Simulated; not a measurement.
# UHF/STO-3G run of CH3FISi (SMILES C[Si](F)I)

What is the energy change on altering one bond length of CH3FISi at UHF/STO-3G? 

The results are computed with an electronic-structure code.

74 further runs of the same task are left out: 74 set aside as unsound or not needed. Runs told in other sessions of the task aren't counted.

## Step 1: Starting point

CH3FISi has 7 atoms, charge 0, and is taken as a doublet. As SMILES, `C[Si](F)I`. The shape is that of a PBE0-D4/def2-TZVP optimisation.

Bond lengths: C1–Si2 1.865 Å, Si2–F3 1.603 Å, Si2–I4 2.449 Å, C1–H5 1.091 Å, C1–H6 1.094 Å, C1–H7 1.092 Å. Angles: C1–Si2–F3 107.6°, C1–Si2–I4 110.7°, F3–Si2–I4 108.1°, Si2–C1–H5 110.2°, Si2–C1–H6 109.4°, Si2–C1–H7 109.9°, H5–C1–H6 109.1°, H5–C1–H7 109.2°, H6–C1–H7 109.0°.

## Step 2: The energy at UHF/STO-3G

Input file run.yaml:

```yaml
basis:
  gaussian: {orbitals: STO-3G}
crystal:
  periodic: [false, false, false]
  atoms:
    - symbol: C
      position_ang: [0.099900, 0.868100, -0.070100]
    - symbol: Si
      position_ang: [0.348000, -0.951000, -0.395700]
    - symbol: F
      position_ang: [1.256700, -1.535600, 0.788400]
    - symbol: I
      position_ang: [-1.794600, -2.136900, -0.365700]
    - symbol: H
      position_ang: [-0.550900, 1.302300, -0.830400]
    - symbol: H
      position_ang: [-0.360500, 1.001300, 0.912800]
    - symbol: H
      position_ang: [1.062800, 1.383900, -0.084900]
hamiltonian: {xc: hf}
output: {orbitals: {seedname: orbitals}}
accuracy: high
magnetization: {spin_polarized: true, initial_magnetization: 1}
```

Launch:

```sh
$ dft run run.yaml --threads 1 --pin off --max-ram 2610MiB --events-out events.jsonl --progress --plain --runs-dir runs
```

Log:

```text
Warning: RAYON_NUM_THREADS=1 ignored (pool sized by the plan → 1); use --threads N
Functional definition: HF
  name "HF"
  exchange = exact_x
  correlation = 0
803 factors; integrals over basis functions are off by at most 2.6e-8 eV
mean field evaluation 1: about -197920.2371 eV, gradient 1.5e1 eV
mean field evaluation 2: about -197920.3430 eV, gradient 1.5e1 eV
mean field evaluation 4: about -197922.7435 eV, gradient 1.5e0 eV
mean field evaluation 8: about -197922.8071 eV, gradient 3.3e-4 eV
mean field -197922.80482506 eV, -7273.5289204255 hartree, gradient 9.1e-8 eV, S^2 0.753069; 0 other end points of the search recorded, 0 dependent functions left out
reference -197922.80482506 eV, -7273.5289204255 hartree; 43, 42 occupied and 6, 7 virtual orbitals, 803 factors
Total energy: -197922.80482506 eV, -7273.5289204255 hartree
```

Wall time 1.3 s (1 thread of Arm Neoverse V2, shared host); peak memory 0.16 GiB.

## Step 3: The distorted shape, same level

Input file job.yaml:

```yaml
crystal:
  periodic: [false, false, false]
  atoms:
    - symbol: C
      position_ang: [-0.197820, 3.051023, 0.320621]
    - symbol: Si
      position_ang: [0.348000, -0.951000, -0.395700]
    - symbol: F
      position_ang: [1.256700, -1.535600, 0.788400]
    - symbol: I
      position_ang: [-1.794600, -2.136900, -0.365700]
    - symbol: H
      position_ang: [-0.848620, 3.485223, -0.439679]
    - symbol: H
      position_ang: [-0.658220, 3.184223, 1.303521]
    - symbol: H
      position_ang: [0.765080, 3.566823, 0.305821]
basis:
  gaussian: {orbitals: STO-3G}
magnetization: {spin_polarized: true, initial_magnetization: 1}
hamiltonian: {xc: hf}
accuracy: high
output: {orbitals: {seedname: orbitals}}
```

Launch:

```sh
$ dft run job.yaml --threads 1 --pin off --max-ram 2610MiB --events-out events.jsonl --progress --plain --runs-dir runs
```

Log:

```text
Warning: RAYON_NUM_THREADS=1 ignored (pool sized by the plan → 1); use --threads N
[... 4 set-up lines as earlier in the session ...]
731 factors; integrals over basis functions are off by at most 3.9e-8 eV
mean field evaluation 1: about -197917.5617 eV, gradient 1.5e1 eV
mean field evaluation 2: about -197917.6434 eV, gradient 1.5e1 eV
mean field evaluation 4: about -197920.0931 eV, gradient 1.5e0 eV
mean field evaluation 8: about -197920.1352 eV, gradient 1.2e-4 eV
mean field evaluation 16: about -197919.1811 eV, gradient 4.1e0 eV
mean field evaluation 32: about -197919.1416 eV, gradient 4.2e0 eV
mean field -197920.13265952 eV, -7273.4307201530 hartree, gradient 2.0e-8 eV, S^2 0.758577; 0 other end points of the search recorded, 0 dependent functions left out
reference -197920.13265952 eV, -7273.4307201530 hartree; 43, 42 occupied and 6, 7 virtual orbitals, 731 factors
Total energy: -197920.13265952 eV, -7273.4307201530 hartree
```

Wall time 1.9 s (1 thread of Arm Neoverse V2, shared host); peak memory 0.17 GiB.

## Step 4: Summary of results

Level: UHF/STO-3G.

```
                                                          quantity           value
                                         first shape: total energy  -7273.52892 Eh
                   first shape: HOMO energy (highest over α and β)        -6.33 eV
                    first shape: LUMO energy (lowest over α and β)         4.54 eV
                                                 first shape: ⟨S²⟩           0.753
                                     distorted shape: total energy  -7273.43072 Eh
               distorted shape: HOMO energy (highest over α and β)        -6.30 eV
                distorted shape: LUMO energy (lowest over α and β)         5.09 eV
                                             distorted shape: ⟨S²⟩           0.759
energy change with the C1–Si2 bond stretched from 1.865 to 4.102 Å        2.672 eV
```

With the C1–Si2 bond stretched from 1.865 to 4.102 Å the energy rises by 2.67 eV (258 kJ/mol). The first shape isn't relaxed at this level, so the change isn't measured from a minimum. The minimal basis adds a large error of its own. Relativity is left out (first shape) although the molecule holds a heavy atom. Relativity is left out (distorted shape) although the molecule holds a heavy atom.
